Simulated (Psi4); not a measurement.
**UM06-L/cc-pVTZ run of CaCl (calcium monochloride)**

What is the energy change on altering one bond length of CaCl (calcium monochloride) at UM06-L/cc-pVTZ? 

The results are computed with Psi4 1.11.

5 further runs of the same task are left out: 4 that didn't finish, 1 set aside as unsound or not needed.

## (1) The molecule

The species is CaCl (2 atoms), meant as a doublet with charge 0. As SMILES, `[Cl][Ca]`. Geometry: relaxed at PBE0-D4/def2-TZVP.

Bond lengths: Cl1–Ca2 2.430 Å.

## (2) Energy and gradient at UM06-L/cc-pVTZ

Contents of input.inp:

```
memory 2200 mb

molecule {
  0 2
  Cl     0.000000     0.000000    -0.032760
  Ca     0.000000     0.000000     2.397140
  symmetry c1
}

set globals {
  reference            uks
  puream               true
  e_convergence        1e-09
  d_convergence        1e-08
  scf_type             pk
  dft_radial_points    99
  dft_spherical_points 590
  maxiter              100
}

e_tot, wfn = gradient('m06-l/cc-pVTZ', return_wfn=True)
oeprop(wfn, 'MAYER_INDICES', 'MULLIKEN_CHARGES', 'QUADRUPOLE', title='M06-L')
print_variables()
```

Command:

```console
$ psi4 input.inp input.out -n 1
```

input.out:

```text
[...]
  Running in c1 symmetry.
[...]
  Nuclear repulsion =   74.044302904563978
[...]
  Multiplicity = 2
[...]
  Nalpha       = 19
  Nbeta        = 18
[...]
    Number of basis functions: 77
[...]
   @UKS iter   1: -1137.72930167663912   -2.48962e-01   5.56889e-03 ADIIS/DIIS
[...]
   @UKS iter  23: -1137.85344684281858   -1.13687e-12   1.69636e-09 DIIS
[...]
   @S^2 Observed:                7.508892317E-01
[...]
    Orbital Energies [Eh]
    ---------------------
    Alpha Occupied:
       1A   -144.974921     2A   -101.123766     3A    -15.362827
       4A    -12.439047     5A    -12.439047     6A    -12.436673
       7A     -9.342341     8A     -7.044698     9A     -7.044241
      10A     -7.044241    11A     -1.776524    12A     -1.052605
      13A     -1.052605    14A     -1.045662    15A     -0.710828
      16A     -0.276066    17A     -0.258483    18A     -0.258483
      19A     -0.135334
    Alpha Virtual:
      20A     -0.061968    21A     -0.061968    22A     -0.059471
      23A     -0.059468    24A     -0.058763    25A     -0.016679
[...]
  @UKS Final Energy: -1137.85344684281858
   => Energetics <=
    Nuclear Repulsion Energy =             74.0443029045639776
    One-Electron Energy =               -1711.9914127508554884
    Two-Electron Energy =                 564.5041574491406209
    DFT Exchange-Correlation Energy =     -64.4104944456675526
    Empirical Dispersion Energy =           0.0000000000000000
    VV10 Nonlocal Energy =                  0.0000000000000000
    Total Energy =                      -1137.8534468428185846
[...]
  -Total Gradient:
     Atom            X                  Y                   Z
    ------   -----------------  -----------------  -----------------
       1       -0.000000000000    -0.000000000000    -0.000034109502
       2       -0.000000000033    -0.000000000008    -0.000006619835
[...]
 Multipole Moments:
 ------------------------------------------------------------------------------------
     Multipole            Electronic (a.u.)      Nuclear  (a.u.)        Total (a.u.)
 ------------------------------------------------------------------------------------
 L = 1.  Multiply by 2.5417464519 to convert [e a0] to [Debye]
 Dipole X            :          0.0000000            0.0000000            0.0000000
 Dipole Y            :          0.0000000            0.0000000            0.0000000
 Dipole Z            :          0.2642418            1.2264096            1.4906515
 Magnitude           :                                                    1.4906515
 L = 2.  Multiply by 1.3450342976 to convert [e a0^2] to [Debye ang]
 Quadrupole XX       :        -22.8657157            0.0000000          -22.8657157
 Quadrupole XY       :          0.0000000            0.0000000            0.0000000
[...]
  Mulliken Charges: (a.u.)
   Center  Symbol    Alpha    Beta     Spin     Total
       1    CL     8.76716  8.74701  0.02014 -0.51417
       2    CA    10.23284  9.25299  0.97986  0.51417
   Total alpha = 19.00000, Total beta = 18.00000, Total charge = -0.00000
  Mayer Bond Indices:
  Total Bond Index:
  Irrep: 1 Size: 2 x 2
                 1                   2
[...]
```

It took 80 s on 1 thread of Intel Xeon 6975P-C (Granite Rapids), shared host; peak memory 1.7 GiB.

## (3) The distorted shape at the same level

Contents of input.inp:

```
memory 2200 mb

molecule {
  0 2
  Cl
  Ca 1 R2

  R2 = 3.6448
  symmetry c1
  no_reorient
  no_com
}

set globals {
  basis                cc-pVTZ
  reference            uks
  puream               true
  e_convergence        1e-09
  d_convergence        1e-08
  scf_type             pk
  dft_radial_points    99
  dft_spherical_points 590
  maxiter              100
}

e_tot, wfn = gradient("m06-l", return_wfn=True)
oeprop(wfn, "QUADRUPOLE", "MAYER_INDICES", "LOWDIN_CHARGES", title="M06-L")
```

Command:

```console
$ psi4 -i input.inp -o input.out -n 1
```

input.out:

```text
[...]
  Running in c1 symmetry.
[...]
  Nuclear repulsion =   49.363545771455229
[...]
  Multiplicity = 2
[...]
  Nalpha       = 19
  Nbeta        = 18
[...]
    Number of basis functions: 77
[...]
   @UKS iter   1: -1137.66184484082828   -2.92320e-01   5.27508e-03 ADIIS/DIIS
[...]
   @UKS iter  66: -1137.77911875979294   -1.36424e-12   3.00912e-09 DIIS
[...]
   @S^2 Observed:                7.578132721E-01
[...]
    Orbital Energies [Eh]
    ---------------------
    Alpha Occupied:
       1A   -145.061537     2A   -101.072601     3A    -15.451276
       4A    -12.526916     5A    -12.526916     6A    -12.526017
       7A     -9.289078     8A     -6.994378     9A     -6.990109
      10A     -6.990109    11A     -1.857134    12A     -1.129827
      13A     -1.129827    14A     -1.124550    15A     -0.648901
      16A     -0.215274    17A     -0.191209    18A     -0.191209
      19A     -0.177140
    Alpha Virtual:
      20A     -0.120848    21A     -0.120847    22A     -0.116639
      23A     -0.116639    24A     -0.114461    25A     -0.072406
[...]
  @UKS Final Energy: -1137.77911875979294
   => Energetics <=
    Nuclear Repulsion Energy =             49.3635457714552288
    One-Electron Energy =               -1662.0611984351789943
    Two-Electron Energy =                 539.2251348238291939
    DFT Exchange-Correlation Energy =     -64.3066009198982584
    Empirical Dispersion Energy =           0.0000000000000000
    VV10 Nonlocal Energy =                  0.0000000000000000
    Total Energy =                      -1137.7791187597929365
[...]
  -Total Gradient:
     Atom            X                  Y                   Z
    ------   -----------------  -----------------  -----------------
       1        0.000000000001    -0.000000000005    -0.030544792851
       2       -0.000000000001     0.000000000004     0.030604935997
[...]
 Multipole Moments:
 ------------------------------------------------------------------------------------
     Multipole            Electronic (a.u.)      Nuclear  (a.u.)        Total (a.u.)
 ------------------------------------------------------------------------------------
 L = 1.  Multiply by 2.5417464519 to convert [e a0] to [Debye]
 Dipole X            :          0.0000000            0.0000000            0.0000000
 Dipole Y            :         -0.0000000            0.0000000           -0.0000000
 Dipole Z            :          2.0253829            1.8395892            3.8649721
 Magnitude           :                                                    3.8649721
 L = 2.  Multiply by 1.3450342976 to convert [e a0^2] to [Debye ang]
 Quadrupole XX       :        -23.2396749            0.0000000          -23.2396749
 Quadrupole XY       :         -0.0000005            0.0000000           -0.0000005
[...]
```

It took 99 s on 1 thread of Intel Xeon 6975P-C (Granite Rapids), shared host; peak memory 1.6 GiB.

## (4) What came out

At UM06-L/cc-pVTZ:

```
                                                           quantity           value
                                          first shape: total energy  -1137.85345 Eh
                                         first shape: dipole moment          3.79 D
                    first shape: HOMO energy (highest over α and β)        -3.68 eV
                     first shape: LUMO energy (lowest over α and β)        -1.69 eV
                                                  first shape: ⟨S²⟩           0.751
                              first shape: largest force on an atom      0.002 eV/Å
                                      distorted shape: total energy  -1137.77912 Eh
                                     distorted shape: dipole moment          9.82 D
                distorted shape: HOMO energy (highest over α and β)        -4.82 eV
                                              distorted shape: ⟨S²⟩           0.758
                          distorted shape: largest force on an atom      1.574 eV/Å
energy change with the Cl1–Ca2 bond stretched from 2.430 to 3.645 Å        2.023 eV
```

With the Cl1–Ca2 bond stretched from 2.430 to 3.645 Å the energy rises by 2.02 eV (195 kJ/mol).
